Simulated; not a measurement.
# Te: a closer look at a trial structure

The task, for Te: compute bands, density of states and charges, see how the gap depends on the level of theory and fit an equation of state.

Method: DFT PBE, scalar-relativistic, plane waves, PAW, unless a step names another level.

### 1 The structure to begin with

The structure is tetragonal, space group P4/mmm (No. 123). The conventional cell has a = 3.188 Å, b = 3.188 Å, c = 3.225 Å, α = 90.00°, β = 90.00°, γ = 90.00°. Te (site symmetry 4/mmm) is surrounded by 6 Te at 3.19 to 3.22 Å.

As a file:

```xyz
1
Lattice="3.1864 0.0000 0.0000 0.0000 3.1905 0.0000 0.0000 0.0000 3.2248" Properties=species:S:1:pos:R:3 pbc="T T T"
Te    0.0000    0.0000    1.6124
```

It is the end of an earlier relaxation with the same method, from a generated guess; it is a trial structure. At a tolerance of 0.05 Å it has space group Pm-3m (No. 221); it has 32.78 Å³/atom, an uncorrected energy of +0.05 eV/atom over the standard state.

### 2 Electronic structure at the relaxed geometry

input.yaml reads:

```yaml
crystal:
  lattice:
    - [3.1864009824, 0.0, 0.0]
    - [0.0, 3.1904800481, 0.0]
    - [0.0, 0.0, 3.224814682]
  atoms:
    - { symbol: Te, position: [0.0, 0.0, 0.5] }
basis:
  ecutwfc: 420
kpoints:
  mp_grid: { grid: [18, 18, 16] }
  band_path:
    path:
      - [[0.0, 0.0, 0.0], [0.5, 0.0, 0.0], [0.5, 0.5, 0.0], [0.0, 0.5, 0.0], [0.0, 0.0, 0.0], [0.0, 0.0, 0.5], [0.5, 0.0, 0.5], [0.5, 0.5, 0.5], [0.0, 0.5, 0.5], [0.0, 0.0, 0.5]]
      - [[0.5, 0.0, 0.0], [0.5, 0.0, 0.5]]
      - [[0.0, 0.5, 0.0], [0.0, 0.5, 0.5]]
      - [[0.5, 0.5, 0.0], [0.5, 0.5, 0.5]]
    npoints: 14
hamiltonian:
  xc: pbe
scf:
  occupations: { method: gaussian, width: 0.1 }
  n_extra_bands: 6
output:
  forces: true
  stress: true
  eigenvalues: true
  populations: true
  dos: { projected: true, de: 0.02, nscf_kmesh: { grid: [22, 22, 20] } }
  bader: true
  write_density: true
  write_potential: true
  elf: true
  volumetric_format: npy
```

The run is started by

```
dft run input.yaml --threads 1 --pin off --max-ram 2560MiB --backend cpu --events-out ev --progress --plain --runs-dir out
```

The program printed, shortened:

```text
Warning: RAYON_NUM_THREADS=1 ignored (pool sized by the plan → 1); use --threads N
scf.n_extra_bands = 6 over 8 filled bands (N_el = 16.0): the run solves 14 bands
[...]
Pseudopotentials: kind: paw
Pseudopotential: Te, paw, valence charge 16, recommended cutoff 420 eV (normal), Te.paw
Functional definition: PBE
[...]
Crystal: 1 atoms, lattice volume = 32.784 Å³
Basis set: ecut = 420 eV, 619 PW (Γ), exchange–correlation on 48×48×48 points (8 copies of the dense FFT grid, shifted against one another)
Bands: 14, of which v1, the nominal top of the filled ones, is band 8 counted from 1 (7 counted from 0)
Symmetry: 8 space group operations
Space group: Pmmm (ITA 47), of the structure as read, at distance tolerance 3.2e-5 Å
k-points: 900 of 5184
[...]
SCF iter   1: F=—  HF=-6979.913143 eV  |F-HF|=—  |Δ(HF+E_count)|=         —  Δρ=8.63e-4  dr2=3.35e-4  ethr=1.77e-3  ⟨swp⟩=5.1  Hψ=75205  notcnv=0  defer=381
[...]
SCF iter   6: F=-6979.912830 eV  HF=-6979.912830 eV  |F-HF|=2.36e-11  |Δ(HF+E_count)|=   5.66e-9  Δρ=9.51e-7  dr2=3.04e-10  ethr=6.25e-10  ⟨swp⟩=12.5  Hψ=88761  notcnv=0
[...]
NSCF: frozen V_eff on 172 k-points
NSCF: frozen V_eff on 1584 k-points
SCF converged after 6 iterations
Free energy (F): -6979.912830 eV
[...]
E sigma→0 (E₀):  -6979.911229 eV
Entropy (-TS):   -0.003204 eV (-3.204 meV/atom)
Fermi energy:    9.330519 eV
[...]
--- Forces (eV/Å), atoms counted from 1 ---
  atom   1  Te     0.00000000     0.00000000     0.00000000
[...]
--- Stress (GPa, compression-positive) ---
        0.016589       0.000000       0.000000
        0.000000      -0.016442       0.000000
        0.000000       0.000000      -0.006780
  P = ⅓ Tr σ = -0.0022 GPa (-0.022 kbar)
--- Band table (eV; the first three rows and the last of 900) ---
  k-point 0: bands = ["-28.0626", "-28.0433", "-28.0037", "-27.9936", "-27.9929", "-4.2639", "10.3369", "10.5740", "10.6035", "15.3728", "15.5204", "15.8548", "26.8513", "27.0133"]
[...]
--- Löwdin populations: 1 site ---
  site symbol       q [e]
     0     Te     15.9589
  spilling = 0.002572 (of n_electrons = 16.000000)
--- Bader charges: 1 site ---
  site symbol  charge [e]  shift [e]
     0     Te      0.0000     0.0000
  estimated error of the sums over rays = 7.1e-7 e
```

Run time: 1.8 min. Hardware: 1 thread of Intel Xeon at 2.50GHz (Skylake/Cascade Lake), shared host; peak memory 0.76 GiB.

Per atom:

```tsv
atom	Löwdin electrons	Bader charge (e)	Bader volume (Å³)
Te1	15.96	+0.00	32.8
```

bands.tsv at the labelled points (eV, zero at the Fermi level; the bands nearest the Fermi level):

```tsv
point	band 6	band 7	band 8	band 9	band 10	band 11	band 12
Γ	-13.59	1.01	1.24	1.27	6.04	6.19	6.52
X	-11.84	-5.96	2.40	2.63	8.02	9.48	9.61
S	-10.05	-4.39	-4.37	2.20	3.72	11.09	12.25
Y	-11.85	-5.96	2.38	2.65	8.01	9.48	9.62
Γ	-13.59	1.01	1.24	1.27	6.04	6.19	6.52
Z	-11.97	-5.90	2.53	2.56	7.99	9.49	9.77
U	-10.18	-4.48	-4.29	2.19	3.87	11.17	12.32
R	-8.31	-3.04	-3.02	-2.84	4.42	4.53	4.54
T	-10.19	-4.47	-4.31	2.19	3.88	11.18	12.35
Z	-11.97	-5.90	2.53	2.56	7.99	9.49	9.77
X	-11.84	-5.96	2.40	2.63	8.02	9.48	9.61
U	-10.18	-4.48	-4.29	2.19	3.87	11.17	12.32
Y	-11.85	-5.96	2.38	2.65	8.01	9.48	9.62
T	-10.19	-4.47	-4.31	2.19	3.88	11.18	12.35
S	-10.05	-4.39	-4.37	2.20	3.72	11.09	12.25
R	-8.31	-3.04	-3.02	-2.84	4.42	4.53	4.54
```

Counts of states by energy window (eV from the Fermi level), total and by projection:

```csv
from,to,total,Te 5p
-8,-7,0.00,0.00
-7,-6,0.00,0.00
-6,-5,0.28,0.28
-5,-4,0.79,0.77
-4,-3,0.94,0.91
-3,-2,0.75,0.70
-2,-1,0.63,0.59
-1,0,0.60,0.55
0,1,0.62,0.58
1,2,0.72,0.69
2,3,0.63,0.52
3,4,0.40,0.13
4,5,0.42,0.00
5,6,0.46,0.00
```

A further 12 or so states lie below the table's range.

Density in a lattice plane of the grid's cell (edges 3.19 and 3.22 Å, at 0.000 of the third edge), which holds Te.

Values in e/Å³, 12 rows by 12 columns:
```
 0.29  0.27  0.21  0.15  0.10  0.07  0.06  0.07  0.10  0.15  0.21  0.27
 0.51  0.46  0.35  0.23  0.15  0.10  0.08  0.10  0.15  0.23  0.35  0.46
 1.37  1.08  0.67  0.40  0.24  0.15  0.12  0.15  0.24  0.40  0.67  1.08
 5.68  4.12  1.76  0.63  0.36  0.22  0.17  0.22  0.36  0.63  1.76  4.12
13.21  9.84  4.19  0.97  0.48  0.28  0.21  0.28  0.48  0.97  4.19  9.84
16.94 12.75  5.58  1.19  0.52  0.30  0.23  0.30  0.52  1.19  5.58 12.75
13.21  9.84  4.19  0.97  0.48  0.28  0.21  0.28  0.48  0.97  4.19  9.84
 5.68  4.12  1.76  0.63  0.36  0.22  0.17  0.22  0.36  0.63  1.76  4.12
 1.37  1.08  0.67  0.40  0.24  0.15  0.12  0.15  0.24  0.40  0.67  1.08
 0.51  0.46  0.35  0.23  0.15  0.10  0.08  0.10  0.15  0.23  0.35  0.46
 0.29  0.27  0.21  0.15  0.10  0.07  0.06  0.07  0.10  0.15  0.21  0.27
 0.22  0.20  0.16  0.12  0.08  0.06  0.05  0.06  0.08  0.12  0.16  0.20
```
Columns run along the first of these edges and rows up along the second, over one cell in 12 and 12 even steps from the bottom left corner. Atoms in the plane (fractional): Te at (0.00, 0.50).

ELF in the same plane.

Ten even steps from '0' (0.02) to '9' (0.58):
```
888776542110001124567788
999988754321112345788999
999999976432223467999999
899999998643334689999999
778889999865456899998887
456778999976567999987765
222467899987678999876422
000246889998789998864200
200035789998789998753000
300025789998789998752000
200035789998789998753000
000246889998789998864200
222467899987678999876422
456778999976567999987765
778889999865456899998887
899999998643334689999999
999999976432223467999999
999988754321112345788999
888776542110001124567788
877665432110001123456677
```
Columns run along the first of these edges and rows up along the second, over one cell in 24 and 20 even steps from the bottom left corner. Atoms in the plane (fractional): Te at (0.00, 0.50).

Both are smooth fields of the valence electrons: close to the nuclei they are not physical.

Maxima of ELF outside the ion cores: 0.61 on the Te–Te line, 1.2 Å from Te; 0.59 beside Te, off the lines to its neighbours, 1.3 Å from Te.

### 3 A further run, with the input changed

input.yaml reads:

```yaml
crystal:
  lattice:
    - [3.1864009824, 0.0, 0.0]
    - [0.0, 3.1904800481, 0.0]
    - [0.0, 0.0, 3.224814682]
  atoms:
    - { symbol: Te, position: [0.0, 0.0, 0.5] }
basis:
  ecutwfc: "520 ev"
kpoints:
  mp_grid: { grid: [18, 18, 16] }
hamiltonian:
  xc: pbe
scf:
  occupations: { method: gaussian, width: 0.1 }
  max_iter: 75
output:
  forces: true
  eigenvalues: true
  stress: true
```

The run is started by

```
dft run input.yaml --threads 1 --pin off --max-ram 2560MiB --backend cpu --events-out ev --progress --plain --runs-dir out
```

The program printed:

```text
Error: YAML parse error: error: line 9 column 12: unknown unit factor `ev` — a unit is read by its exact case: `eV` is a unit here, `ev` is not
  --> <input>:9:12
   |
 7 |     - { symbol: Te, position: [0.0, 0.0, 0.5] }
 8 | basis:
 9 |   ecutwfc: "520 ev"
   |            ^ unknown unit factor `ev` — a unit is read by its exact case: `eV` is a unit here, `ev` is not
10 | kpoints:
11 |   mp_grid: { grid: [18, 18, 16] }
   |
```

It took 0.06 s on 1 thread of Intel Xeon at 2.50GHz (Skylake/Cascade Lake), shared host; peak memory 0.026 GiB.

### 4 Diagnosis

The run ended at the input check. The line that matters: «line 9 column 12: unknown unit factor `ev` — a unit is read by its exact case: `eV` is a unit here, `ev` is not»

The suspect setting: basis.ecutwfc is 520 ev. The trouble is the unit typed with the number.


(Part 1 of 2 ends here.)
